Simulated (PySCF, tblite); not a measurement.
# C₄H₁₁N₃: a rotation path, then NMR shifts on frames

How do NMR shifts of C₄H₁₁N₃ (`[H]/N=C/C(CN)CN`) change as the atoms move?

Computed with tblite 0.8.0 and PySCF 2.14.0, with density-fitted response routines of our own, on a single molecule in the gas phase. Atoms are numbered from 0 throughout.

## 1. Starting geometry

18 atoms, charge 0, multiplicity 1; geometry from: GFN2-xTB.

Bonds of the start (Å): N0–C1 1.26, C1–C2 1.49, C2–C3 1.56, C3–N4 1.44, C2–C5 1.53, C5–N6 1.45, N0–H7 1.02, C1–H8 1.10, C2–H9 1.10, C3–H10 1.09, C3–H11 1.09, N4–H12 1.02, N4–H13 1.02, C5–H14 1.10, C5–H15 1.09, N6–H16 1.01, N6–H17 1.01.

## 2. A band between two rotamers with GFN2-xTB

Job settings and geometry (Å):

```
{"job": {"kind": "neb", "xc": "GFN2-xTB", "basis": "xTB", "atoms": [1, 2, 3, 4], "turn": 120}, "charge": 0, "multiplicity": 1}
N      0.535663     1.900532     1.573614
C     -0.152338     0.875863     1.336779
C     -0.139008     0.264885    -0.022189
C      1.060965    -0.724381    -0.084363
N      2.357374    -0.092899    -0.088135
C     -1.451134    -0.453378    -0.343640
N     -1.423036    -0.948080    -1.709892
H      0.520381     2.232009     2.535946
H     -0.738779     0.327449     2.088742
H      0.043375     1.050842    -0.762591
H      1.013527    -1.398170     0.776515
H      0.953273    -1.319114    -0.993367
H      2.441184     0.530592     0.710225
H      2.463400     0.477777    -0.920836
H     -2.292386     0.235666    -0.148425
H     -1.564073    -1.317343     0.318314
H     -1.366925    -0.171253    -2.360744
H     -2.270223    -1.464680    -1.917610
```

With the program's defaults for keys left out, this is: GFN2-xTB climbing-image nudged elastic band, gas phase.

Launch:

```sh
> OMP_NUM_THREADS=1 python probes_run.py task.json out
```

One launch serves the whole session: the jobs run in the order shown.

Standard output:

```text
image   E - E0 / eV
  0       0.0000
  1       0.0307
  2       0.0956
  3       0.1643
  4       0.2045
  5       0.1869
  6       0.1357
  7       0.1035
  8       0.0861
```

The final band, with the dihedral C1–C2–C3–N4:

| image | dihedral (°) | energy (eV) | energy (kcal/mol) |
| --- | --- | --- | --- |
| 0 | -70 | 0.000 | 0.0 |
| 1 | -55 | 0.031 | 0.7 |
| 2 | -38 | 0.096 | 2.2 |
| 3 | -20 | 0.164 | 3.8 |
| 4 | 0 | 0.205 | 4.7 |
| 5 | 19 | 0.187 | 4.3 |
| 6 | 38 | 0.136 | 3.1 |
| 7 | 58 | 0.104 | 2.4 |
| 8 | 73 | 0.086 | 2.0 |

## 3. Shielding tensors: image 0, PBE0/pcSseg-1

Job settings and geometry (Å):

```
{"job": {"kind": "nmr", "xc": "PBE0", "basis": "pcSseg-1", "pop": false}, "charge": 0, "multiplicity": 1}
N      0.535700     1.900500     1.573600
C     -0.152300     0.875900     1.336800
C     -0.139000     0.264900    -0.022200
C      1.061000    -0.724400    -0.084400
N      2.357400    -0.092900    -0.088100
C     -1.451100    -0.453400    -0.343600
N     -1.423000    -0.948100    -1.709900
H      0.520400     2.232000     2.535900
H     -0.738800     0.327400     2.088700
H      0.043400     1.050800    -0.762600
H      1.013500    -1.398200     0.776500
H      0.953300    -1.319100    -0.993400
H      2.441200     0.530600     0.710200
H      2.463400     0.477800    -0.920800
H     -2.292400     0.235700    -0.148400
H     -1.564100    -1.317300     0.318300
H     -1.366900    -0.171300    -2.360700
H     -2.270200    -1.464700    -1.917600
```

With the program's defaults for keys left out, this is: GIAO PBE0/pcSseg-1 NMR shielding, non-relativistic, gas phase.

Standard output:

```text
coarse grid: 14352 points
cycle   1  E = -322.7449674785  dE =  7.668e-01  |g| = 5.467e-01  |ddm| = 3.660e+00
cycle   2  E = -322.6977019865  dE =  4.727e-02  |g| = 7.383e-01  |ddm| = 1.255e+00
cycle   3  E = -322.8116584229  dE = -1.140e-01  |g| = 1.236e-01  |ddm| = 7.363e-01
cycle   4  E = -322.8145831159  dE = -2.925e-03  |g| = 5.280e-02  |ddm| = 1.307e-01
cycle   5  E = -322.8151919037  dE = -6.088e-04  |g| = 8.417e-03  |ddm| = 4.782e-02
cycle   6  E = -322.8152046524  dE = -1.275e-05  |g| = 3.472e-03  |ddm| = 1.054e-02
cycle   7  E = -322.8152072972  dE = -2.645e-06  |g| = 4.800e-04  |ddm| = 3.705e-03
final grid: 136904 points
cycle   8  E = -322.8503241033  dE = -4.810e-05  |g| = 9.800e-03  |ddm| = 3.804e-02
cycle   9  E = -322.8503173524  dE =  6.751e-06  |g| = 1.138e-02  |ddm| = 1.865e-02
cycle  10  E = -322.8503467845  dE = -2.943e-05  |g| = 8.471e-04  |ddm| = 9.841e-03
cycle  11  E = -322.8503469129  dE = -1.284e-07  |g| = 4.056e-04  |ddm| = 9.953e-04
cycle  12  E = -322.8503469462  dE = -3.335e-08  |g| = 1.197e-04  |ddm| = 3.947e-04
cycle  13  E = -322.8503469492  dE = -2.965e-09  |g| = 3.628e-05  |ddm| = 1.298e-04
cycle  14  E = -322.8503469495  dE = -2.692e-10  |g| = 5.987e-06  |ddm| = 3.654e-05
converged SCF energy = -322.8503469495

GIAO shielding tensors (ppm)
atom      isotropic    diamagn.    paramagn.     s11        s22        s33       span
  0 N      -86.279     318.766    -405.045   -399.720    -86.788    227.671    627.391
  1 C        8.067     253.262    -245.196    -92.241     -2.476    118.916    211.158
  2 C      125.067     249.735    -124.668    116.781    123.295    135.124     18.343
  3 C      141.291     245.042    -103.750    111.138    147.529    165.206     54.069
  4 N      235.032     316.614     -81.583    202.731    228.634    273.732     71.001
  5 C      141.009     245.249    -104.241    124.490    136.836    161.699     37.209
  6 N      233.635     312.524     -78.888    190.603    245.825    264.479     73.876
  7 H       21.036      29.781      -8.745     14.778     23.500     24.829     10.051
  8 H       23.692      31.521      -7.830     21.541     24.104     25.430      3.888
  9 H       30.240      34.787      -4.547     26.760     30.881     33.078      6.318
 10 H       29.580      30.865      -1.285     24.108     29.916     34.715     10.607
 11 H       27.572      30.139      -2.567     21.418     29.203     32.093     10.676
 12 H       30.006      32.373      -2.367     22.668     28.755     38.595     15.927
 13 H       31.988      32.206      -0.218     25.036     28.995     41.932     16.896
 14 H       28.211      30.740      -2.529     22.446     28.067     34.121     11.675
 15 H       29.079      31.136      -2.056     25.466     28.065     33.708      8.241
 16 H       31.636      31.304       0.332     24.456     30.197     40.254     15.798
 17 H       30.841      29.094       1.746     23.155     27.808     41.560     18.405
```

Wall time 66 s (1 thread of Intel Xeon at 2.50GHz, shared host); peak memory 0.79 GiB.

The references, computed at this level on geometries of the same kind, shield at (ppm): 1H TMS 31.72, 13C TMS 186.9, 15N NH3 267.7. Their shielding less the atom's gives the shift. The references are single molecules in the gas phase, so shifts against H2O, NH3, PH3, H3PO4 or CFCl3 are not on the usual liquid scales and can be off by tens of ppm. Each atom is listed at this fixed geometry, with no averaging over motion; a spectrum would average atoms that exchange fast.

| atoms | environment | σ (ppm) | δ (ppm) |
| --- | --- | --- | --- |
| C1 | C=N carbon | 8.1 | 178.9 |
| C2 | sp3 CH | 125.1 | 61.9 |
| C5 | sp3 CH2 bonded to N | 141.0 | 45.9 |
| C3 | sp3 CH2 bonded to N | 141.3 | 45.6 |
| H7 | hydrogen on an imine nitrogen | 21.04 | 10.68 |
| H8 | hydrogen on a C=N carbon | 23.69 | 8.03 |
| H11 | hydrogen on an sp3 CH2 bonded to N | 27.57 | 4.15 |
| H14 | hydrogen on an sp3 CH2 bonded to N | 28.21 | 3.51 |
| H15 | hydrogen on an sp3 CH2 bonded to N | 29.08 | 2.64 |
| H10 | hydrogen on an sp3 CH2 bonded to N | 29.58 | 2.14 |
| H12 | hydrogen on an amine nitrogen | 30.01 | 1.71 |
| H9 | hydrogen on an sp3 CH | 30.24 | 1.48 |
| H17 | hydrogen on an amine nitrogen | 30.84 | 0.88 |
| H16 | hydrogen on an amine nitrogen | 31.64 | 0.08 |
| H13 | hydrogen on an amine nitrogen | 31.99 | -0.27 |
| N0 | imine nitrogen | -86.3 | 354.0 |
| N6 | amine nitrogen | 233.6 | 34.1 |
| N4 | amine nitrogen | 235.0 | 32.7 |

## 4. NMR shieldings: image 2, PBE0/pcSseg-1

Job settings and geometry (Å):

```
{"job": {"kind": "nmr", "xc": "PBE0", "basis": "pcSseg-1", "pop": false}, "charge": 0, "multiplicity": 1}
N      0.564300     2.033300     1.336700
C     -0.072100     0.958900     1.206700
C     -0.142400     0.305300    -0.133200
C      1.086600    -0.642200    -0.316900
N      2.347700    -0.181000     0.212300
C     -1.445100    -0.484100    -0.292900
N     -1.544800    -1.053900    -1.625500
H      0.614800     2.418200     2.277300
H     -0.558900     0.411300     2.028300
H     -0.080600     1.091600    -0.891500
H      0.856100    -1.600300     0.153700
H      1.214000    -0.815400    -1.386800
H      2.301000    -0.087600     1.221900
H      2.582200     0.732400    -0.160700
H     -2.296500     0.173700    -0.039300
H     -1.444300    -1.316400     0.418800
H     -1.608100    -0.317100    -2.320400
H     -2.382600    -1.620500    -1.700200
```

Method: GIAO PBE0/pcSseg-1 NMR shielding, non-relativistic, gas phase.

Standard output:

```text
coarse grid: 14352 points
cycle   1  E = -322.7392444175  dE =  7.626e-01  |g| = 5.514e-01  |ddm| = 3.664e+00
cycle   2  E = -322.6906781125  dE =  4.857e-02  |g| = 7.457e-01  |ddm| = 1.258e+00
cycle   3  E = -322.8067920132  dE = -1.161e-01  |g| = 1.279e-01  |ddm| = 7.402e-01
cycle   4  E = -322.8099683365  dE = -3.176e-03  |g| = 5.299e-02  |ddm| = 1.332e-01
cycle   5  E = -322.8105793844  dE = -6.110e-04  |g| = 8.264e-03  |ddm| = 4.740e-02
cycle   6  E = -322.8105915209  dE = -1.214e-05  |g| = 3.439e-03  |ddm| = 1.014e-02
cycle   7  E = -322.8105941000  dE = -2.579e-06  |g| = 4.785e-04  |ddm| = 3.724e-03
final grid: 136904 points
cycle   8  E = -322.8454698641  dE = -4.585e-05  |g| = 9.881e-03  |ddm| = 4.167e-02
cycle   9  E = -322.8454626395  dE =  7.225e-06  |g| = 1.157e-02  |ddm| = 1.839e-02
cycle  10  E = -322.8454925572  dE = -2.992e-05  |g| = 1.112e-03  |ddm| = 9.828e-03
cycle  11  E = -322.8454927974  dE = -2.402e-07  |g| = 4.407e-04  |ddm| = 1.178e-03
cycle  12  E = -322.8454928377  dE = -4.029e-08  |g| = 1.156e-04  |ddm| = 4.280e-04
cycle  13  E = -322.8454928405  dE = -2.802e-09  |g| = 3.163e-05  |ddm| = 1.301e-04
cycle  14  E = -322.8454928407  dE = -2.060e-10  |g| = 5.877e-06  |ddm| = 3.382e-05
converged SCF energy = -322.8454928407

GIAO shielding tensors (ppm)
atom      isotropic    diamagn.    paramagn.     s11        s22        s33       span
  0 N     -103.382     318.960    -422.342   -441.733    -95.933    227.519    669.252
  1 C        7.065     253.528    -246.463    -93.744     -4.915    119.852    213.596
  2 C      129.831     250.295    -120.464    116.313    123.298    149.884     33.571
  3 C      136.506     243.185    -106.679    108.016    142.686    158.815     50.799
  4 N      226.424     316.317     -89.893    201.593    211.541    266.138     64.545
  5 C      136.448     245.277    -108.829    122.419    134.570    152.355     29.936
  6 N      233.136     312.039     -78.904    192.246    243.483    263.678     71.432
  7 H       20.362      30.197      -9.835     12.746     23.223     25.116     12.371
  8 H       23.729      31.891      -8.161     21.663     24.155     25.370      3.707
  9 H       29.608      34.232      -4.623     26.695     29.243     32.887      6.192
 10 H       29.076      30.586      -1.511     23.246     30.835     33.147      9.901
 11 H       27.826      29.937      -2.111     21.705     29.847     31.925     10.219
 12 H       31.605      32.209      -0.604     25.752     28.912     40.152     14.400
 13 H       31.256      31.916      -0.661     25.167     27.943     40.656     15.489
 14 H       28.025      30.791      -2.767     22.330     28.021     33.723     11.394
 15 H       28.865      31.374      -2.509     25.562     28.005     33.029      7.467
 16 H       31.643      30.922       0.721     24.554     30.168     40.207     15.653
 17 H       30.920      28.927       1.993     23.266     27.992     41.501     18.236
```

It took 64 s on 1 thread of Intel Xeon at 2.50GHz, shared host; peak memory 0.82 GiB.

This run: δ C1 179.9, C2 57.1, C5 50.5, C3 50.4, H7 11.36, H8 7.99 ppm.

(Part 1 of 2 ends here.)
